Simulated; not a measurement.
# LuScN2 (ordered alloy on rocksalt lattice): from bands to localised orbitals, part 4 of 4

Aim: build maximally localised Wannier functions for LuScN2 (ordered alloy on rocksalt lattice) from several sets of trial orbitals, and check spreads and centres, and how well the models interpolate the bands. Plan: PBE, anion s p, 6×6×4; PBE, anion s p, 4×4×4; PBE, anion s p, 8×8×6; PBE, anion p, 6×6×4; PBE, metal d and anion p, 6×6×4; PBE, metal d, 6×6×4; r2SCAN, anion s p, 6×6×4; r2SCAN, anion p, 6×6×4; r2SCAN, metal d and anion p, 6×6×4; HSE06, anion s p, 6×6×4 (level, trial orbitals, Wannier mesh).

Plane waves, PAW; no spin-orbit coupling unless a run is so named. Earlier steps stand in the parts before.

### Step 11. HSE06, anion s p, 6×6×4

input.yaml

```yaml
crystal:
  lattice:
    - [3.2725982795, 0.0, 0.0]
    - [0.0, 3.2725982795, 0.0]
    - [0.0, 0.0, 4.6188239063]
  atoms:
    - { symbol: Sc, position: [0.0, 0.0, 0.0] }
    - { symbol: "N", position: [0.0, 0.0, 0.5] }
    - { symbol: Lu, position: [0.5, 0.5, 0.5] }
    - { symbol: "N", position: [0.5, 0.5, 0.0] }
kpoints:
  mp_grid: { grid: [6, 6, 4] }
  band_path:
    path:
      - [0.0, 0.0, 0.0]
      - [0.0, 0.5, 0.0]
      - [0.5, 0.5, 0.0]
      - [0.0, 0.0, 0.5]
      - [0.0, 0.5, 0.5]
      - [0.5, 0.5, 0.5]
    npoints: 1
hamiltonian:
  xc: hse06
scf:
  occupations: { method: fermi_dirac, width: 0.02 }
  n_extra_bands: 6
output:
  forces: false
  stress: false
  eigenvalues: true
  wannier:
    kmesh: [6, 6, 4]
    projections: [{ species: "N", l: s, shell: 2 }, { species: "N", l: p, shell: 2 }]
    minimise: true
    write_hr: true
    conv_tol: 1.0e-08
    max_iter: 3000
  write_density: true
  write_potential: true
  elf: true
  volumetric_format: npy
```

Run with:

```console
$ dft run input.yaml --threads 4 --pin off --max-ram 3686MiB --backend cpu --events-out ev --progress --plain --runs-dir out
```

The log of the run, cut to the lines that bear on the results:

```text
Warning: RAYON_NUM_THREADS=4 ignored (pool sized by the plan → 4); use --threads N
Lu: projections on atomic orbitals take those of the free atom [Kr 4d10] 4f14 5s2 5p6 5d1 6s2, of charge +0.00 (hamiltonian.pseudopotentials.projection_atoms); the dataset's partial waves leave at most 5.1e-5 of an orbital's norm unspanned inside its sphere
scf.n_extra_bands = 6 over 23 filled bands (N_el = 46.0): the run solves 29 bands
[...]
Pseudopotentials: kind: paw
Pseudopotential: Sc, paw, valence charge 11, recommended cutoff 420 eV (normal), Sc.paw
[...]
Free energy (F): -17643.514923 eV
Frozen-core exchange: fock
[...]
E sigma→0 (E₀):  -17643.514923 eV
Fermi energy:    14.767929 eV
[...]
--- Band table (eV; the first three rows and the last of 30) ---
[...]
Wannier search: line search 1 of at most 3000: gauge-dependent spread (as the search counts it) 2.7739273 Å², largest recent change 1.2e-1 Å² and fall left 9.1e-5 Å² against conv_tol 1.0e-8 Å², 0 stops escaped
WARN: <dir> 72 periodic images of 72 elements of H(R) lie 4.88e-4 to 1.95e-3 Å beyond their element's nearest image, near the 9.77e-4 Å window within which an element is shared among its images; whether they share it moves the interpolated H(k) by 6.7e-3 eV (Frobenius norm, root mean [...]
```

Run time: 8.1 min. Hardware: 4 threads of Intel Xeon Platinum 8259CL at 2.50GHz (Skylake/Cascade Lake), shared host; peak memory 2.1 GiB.

wannier.win names the bands that the functions span: 9-10, combinations of 11-23 (counted from 1; 23 are filled). Combinations are drawn from entangled bands, so such a model needn't follow any one band.

The head of wannier.spreads.toml:

```toml
omega_i_ang2 = 12.52199165554535
omega_d_ang2 = 0.0014202333469923035
omega_od_ang2 = 1.5676765090556672
omega_total_ang2 = 14.09108839794801
least_projectability = 0.7743304573930825
b_vectors_match_mmn = true
n_iter = 59
converged = true
rejected_fitted_steps = 1
```

The functions (centres in Å, on-site energies from the top of the filled bands):

```csv
n,x,y,z,spread (Å²),on-site (eV),nearest atoms,distance (Å)
1,-0.280,0.277,2.469,1.772,-5.749,N2,0.42
2,1.887,1.386,0.225,1.707,-5.816,N4,0.42
3,-0.024,0.024,1.926,1.866,-5.262,N2,0.38
4,0.399,0.097,2.417,1.782,-5.649,N2,0.42
5,-0.094,-0.400,2.416,1.782,-5.647,N2,0.42
6,1.693,1.580,-0.423,1.681,-5.612,N4,0.43
7,1.247,1.558,0.095,1.751,-5.612,N4,0.41
8,1.715,2.026,0.095,1.751,-5.612,N4,0.41
```

### Step 12. Comparison

```csv
run,functions,total spread (Å²),invariant part (Å²),mean spread (Å²),largest miss of a band (eV),time
"PBE, anion s p, 6×6×4",8,20.260,18.410,2.533,0.37,6.9 s
"PBE, anion s p, 4×4×4",8,16.925,15.239,2.116,0.37,5.8 s
"PBE, anion s p, 8×8×6",8,23.559,21.597,2.945,0.38,12 s
"PBE, anion p, 6×6×4",6,19.595,19.094,3.266,0.39,6.5 s
"PBE, metal d and anion p, 6×6×4",16,36.466,34.162,2.279,6.98,8 s
"PBE, metal d, 6×6×4",10,32.578,31.349,3.258,4.55,9.8 s
"r2SCAN, anion s p, 6×6×4",8,20.271,18.434,2.534,0.43,8.5 s
"r2SCAN, anion p, 6×6×4",6,19.579,19.096,3.263,0.44,7.5 s
"r2SCAN, metal d and anion p, 6×6×4",16,36.593,34.335,2.287,6.97,12 s
"HSE06, anion s p, 6×6×4",8,14.091,12.522,1.761,not checked,8.1 min
```

### Step 13. Results

What follows sums up all 4 parts.

| quantity | value |
| --- | --- |
| total spread, PBE, anion s p, 6×6×4 | 20.26 Å² over 8 functions |
| total spread, PBE, anion s p, 4×4×4 | 16.92 Å² over 8 functions |
| total spread, PBE, anion s p, 8×8×6 | 23.56 Å² over 8 functions |
| total spread, PBE, anion p, 6×6×4 | 19.59 Å² over 6 functions |
| total spread, PBE, metal d and anion p, 6×6×4 | 36.47 Å² over 16 functions |
| total spread, PBE, metal d, 6×6×4 | 32.58 Å² over 10 functions |
| total spread, r2SCAN, anion s p, 6×6×4 | 20.27 Å² over 8 functions |
| total spread, r2SCAN, anion p, 6×6×4 | 19.58 Å² over 6 functions |
| total spread, r2SCAN, metal d and anion p, 6×6×4 | 36.59 Å² over 16 functions |
| total spread, HSE06, anion s p, 6×6×4 | 14.09 Å² over 8 functions |
| centres of the first set | 0.39 to 0.42 Å from the nearest atom |

With PBE, anion s p, 6×6×4 the 8 functions move off the atoms, with a mean spread of 2.53 Å²; 91 % of the total is gauge invariant. On one set and mesh the functional gives 20.26 (PBE), 20.27 (r2SCAN), 14.09 (HSE06) Å².
